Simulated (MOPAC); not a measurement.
# C4H10Hg (diethylmercury) at AM1

What is the vertical ionisation energy of C4H10Hg (diethylmercury) at AM1? 

The results are computed with MOPAC 23.2.5.

4 further runs of the same task are left out: 1 that didn't finish, 3 set aside as unsound or not needed.

**1. Starting point**

The species is C4H10Hg (15 atoms), meant as a singlet with charge 0. SMILES: `C[CH2][Hg][CH2]C`. Geometry: optimised at AM1.

Bond lengths: C1–C2 1.492 Å, C2–Hg3 2.075 Å, Hg3–C4 2.075 Å, C4–C5 1.492 Å, C1–H6 1.119 Å, C1–H7 1.121 Å, C1–H8 1.119 Å, C2–H9 1.115 Å, C2–H10 1.115 Å, C4–H11 1.115 Å, C4–H12 1.115 Å, C5–H13 1.119 Å, C5–H14 1.121 Å, C5–H15 1.119 Å. Some angles: C1–C2–Hg3 114.8°, C2–Hg3–C4 175.4°, Hg3–C4–C5 114.8°, C1–C2–H9 111.4°, C1–C2–H10 111.4°, Hg3–C2–H9 104.9°, Hg3–C2–H10 104.9°, C2–C1–H6 111.6°, C2–C1–H7 110.8°, C2–C1–H8 111.6°.

**2. Vibrational wavenumbers at AM1**

c4h10hg.mop reads:

```
AM1 FORCE THERMO(200,600,200) THREADS=1 AUX(PRECISION=6)
diethylmercury

C 0.433690 1 1.992057 1 1.942589 1
C 1.125772 1 0.683430 1 1.756339 1
Hg 0.435943 1 -0.446630 1 0.158921 1
C -0.138794 1 -1.691190 1 -1.398434 1
C -1.247939 1 -1.163348 1 -2.245392 1
H -0.660150 1 1.855716 1 2.134321 1
H 0.858179 1 2.545189 1 2.820604 1
H 0.552314 1 2.651723 1 1.046707 1
H 0.999359 1 0.026390 1 2.647762 1
H 2.213712 1 0.823651 1 1.558629 1
H -0.423210 1 -2.650998 1 -0.908347 1
H 0.789131 1 -1.848181 1 -1.995677 1
H -0.970476 1 -0.193796 1 -2.729974 1
H -1.499524 1 -1.884569 1 -3.066122 1
H -2.180571 1 -1.001990 1 -1.648742 1
```

Run with:

```sh
$ mopac c4h10hg.mop
```

c4h10hg.out:

```text
MOPAC v23.2.5
AM1 CALCULATION RESULTS
[...]
           Empirical Formula: C4 H10 Hg  =    15 atoms
      MOLECULAR POINT GROUP   :   C2v
[...]
 DIPOLE           X         Y         Z       TOTAL
 POINT-CHG.     0.013    -0.007    -0.003     0.015
 HYBRID         0.087    -0.044     0.001     0.098
 SUM            0.100    -0.051    -0.002     0.112
          GRADIENT NORM =   0.01737
[...]
          ZERO POINT ENERGY      79.880 KCAL/MOL
[...]
 FREQUENCY            18.87         C  4 -- C  5         +10.0% (999.0%)      0.0%
[...]
 FREQUENCY            42.21         C  1 -- Hg 3         +10.1% (999.0%)      0.0%
[...]
 FREQUENCY          3104.50         C  4 -- H 12         +12.7% ( 47.8%)     97.2%
[...]
 FREQUENCY          3104.73         C  2 -- H  9         +12.7% ( 47.8%)     97.3%
[...]
 FREQUENCY          3139.56         C  5 -- H 15         +17.3% ( 41.0%)     96.9%
[...]
 FREQUENCY          3139.60         C  1 -- H  8         +17.3% ( 41.0%)     96.9%
[...]
   TEMP. (K)   PARTITION FUNCTION   H.O.F.    ENTHALPY  HEAT CAPACITY ENTROPY
                                   KCAL/MOL   CAL/MOLE    CAL/K/MOL  CAL/K/MOL
 298.00  VIB.     0.4421D+04                  3938.6459    22.1291    29.8977
         ROT.     0.1129D+06                   888.2803     2.9808    26.1002
         INT.     0.4990D+09                  4826.9262    25.1099    55.9978
         TRA.     0.4023D+28                  1480.4672     4.9680    42.5492
         TOT.                       19.665    6307.3934    30.0780    98.5470
 200.00  VIB.     0.4263D+03                  2053.7938    16.5173    22.3020
         ROT.     0.6207D+05                   596.1613     2.9808    24.9115
[...]
           FORCE CONSTANT IN CARTESIAN COORDINATES (Millidynes/A)
    ATOM   CHEMICAL       X               Y               Z
   NUMBER   SYMBOL  FORCE CONSTANT  FORCE CONSTANT  FORCE CONSTANT
      1       C        8.874963        7.612496        8.004004
      2       C        8.347358        5.060586        7.505892
      3      Hg        1.296836        3.534085        0.493613
      4       C        6.860623        6.547321        7.505892
      5       C        8.273840        8.213619        8.004004
      6       H        1.393729        1.620586        3.682458
      7       H        1.342405        4.640802        0.655594
      8       H        1.395112        1.619462        3.682198
      9       H        1.367820        1.372930        3.727893
     10       H        1.366429        1.374048        3.728165
[...]
 * JOB ENDED NORMALLY *
[...]
```

It took 0.1 s on 1 thread of Arm Neoverse V2, shared host.

**3. The doublet cation: a single-point energy at AM1**

job.mop reads:

```
AM1 DISP UHF CHARGE=1 1SCF THREADS=1 AUX(PRECISION=6)
C4H10Hg, AM1

C      0.433690 1     1.992057 1     1.942589 1
C      1.125772 1     0.683430 1     1.756339 1
Hg     0.435943 1    -0.446630 1     0.158921 1
C     -0.138794 1    -1.691190 1    -1.398434 1
C     -1.247939 1    -1.163348 1    -2.245392 1
H     -0.660150 1     1.855716 1     2.134321 1
H      0.858179 1     2.545189 1     2.820604 1
H      0.552314 1     2.651723 1     1.046707 1
H      0.999359 1     0.026390 1     2.647762 1
H      2.213712 1     0.823651 1     1.558629 1
H     -0.423210 1    -2.650998 1    -0.908347 1
H      0.789131 1    -1.848181 1    -1.995677 1
H     -0.970476 1    -0.193796 1    -2.729974 1
H     -1.499524 1    -1.884569 1    -3.066122 1
H     -2.180571 1    -1.001990 1    -1.648742 1
```

Run with:

```sh
$ mopac job.mop
```

job.out, shortened:

```text
MOPAC v23.2.5
AM1 CALCULATION RESULTS
[...]
           Empirical Formula: C4 H10 Hg  =    15 atoms
      MOLECULAR POINT GROUP   :   C2v
[...]
     SCF FIELD WAS ACHIEVED
[...]
                              SUM =        202.86680 KCAL/MOL = FINAL HEAT OF FORMATION
          TOTAL ENERGY            =       -670.38602 EV
          ELECTRONIC ENERGY       =      -2388.42086 EV
          CORE-CORE REPULSION     =       1718.03484 EV
          COSMO AREA              =        146.41 SQUARE ANGSTROMS
          COSMO VOLUME            =        124.74 CUBIC ANGSTROMS
          IONIZATION POTENTIAL    =         15.098485 EV
          ALPHA SOMO LUMO (EV)    =        -15.114 -5.156
          BETA  SOMO LUMO (EV)    =        -15.098 -7.122
          NO. OF ALPHA ELECTRONS  =         14
          NO. OF BETA  ELECTRONS  =         13
          MOLECULAR WEIGHT        =        258.7130         POINT GROUP:  C2v
[...]
                             CARTESIAN COORDINATES
   1    C        0.433690000     1.992057000     1.942589000
[...]
              NET ATOMIC CHARGES AND DIPOLE CONTRIBUTIONS
  ATOM NO.   TYPE          CHARGE      No. of ELECS.   s-Pop       p-Pop
    1          C          -0.242358        4.2424     1.22387     3.01849
    2          C          -0.192209        4.1922     1.26655     2.92566
    3         Hg           0.511863        1.4881     1.16888     0.31926
    4          C          -0.192210        4.1922     1.26655     2.92566
    5          C          -0.242354        4.2424     1.22387     3.01848
    6          H           0.110559        0.8894     0.88944
    7          H           0.161856        0.8381     0.83814
    8          H           0.110529        0.8895     0.88947
    9          H           0.147856        0.8521     0.85214
   10          H           0.147835        0.8522     0.85217
   11          H           0.147874        0.8521     0.85213
   12          H           0.147813        0.8522     0.85219
[...]
 DIPOLE           X         Y         Z       TOTAL
 POINT-CHG.    -0.235     0.245    -0.090     0.352
 HYBRID         0.095    -0.097     0.035     0.141
 SUM           -0.140     0.148    -0.055     0.211
[...]
                    (S**2)  =    1.108716
[...]
 * JOB ENDED NORMALLY *
[...]
```

Run time: 0.02 s. Hardware: 1 thread of Arm Neoverse V2, shared host.

**4. Summary of results**

Level: AM1.

| quantity | value |
| --- | --- |
| run 2, AM1: heat of formation | 19.7 kcal/mol |
| run 2, AM1: lowest harmonic wavenumber | 19 cm⁻¹ |
| run 2, AM1: highest harmonic wavenumber | 3140 cm⁻¹ |
| run 2, AM1: zero-point energy | 334.2 kJ/mol |
| doublet cation: total energy | -24.63623 Eh |
| doublet cation: HOMO energy (over α and β) | -15.10 eV |
| doublet cation: LUMO energy (over α and β) | -7.12 eV |
| doublet cation: heat of formation | 202.9 kcal/mol |
| doublet cation: ⟨S²⟩ | 1.109 |
| vertical ionisation energy (to the doublet cation) | 7.944 eV |

**Reading.** The vertical ionisation energy comes to 7.94 eV (183 kcal/mol). All 39 modes (run 2, AM1) are real, though the softest (19 cm⁻¹) is within numerical noise. ⟨S²⟩ (doublet cation) is 1.11 where a pure doublet has 0.75: the reference is spin-contaminated.
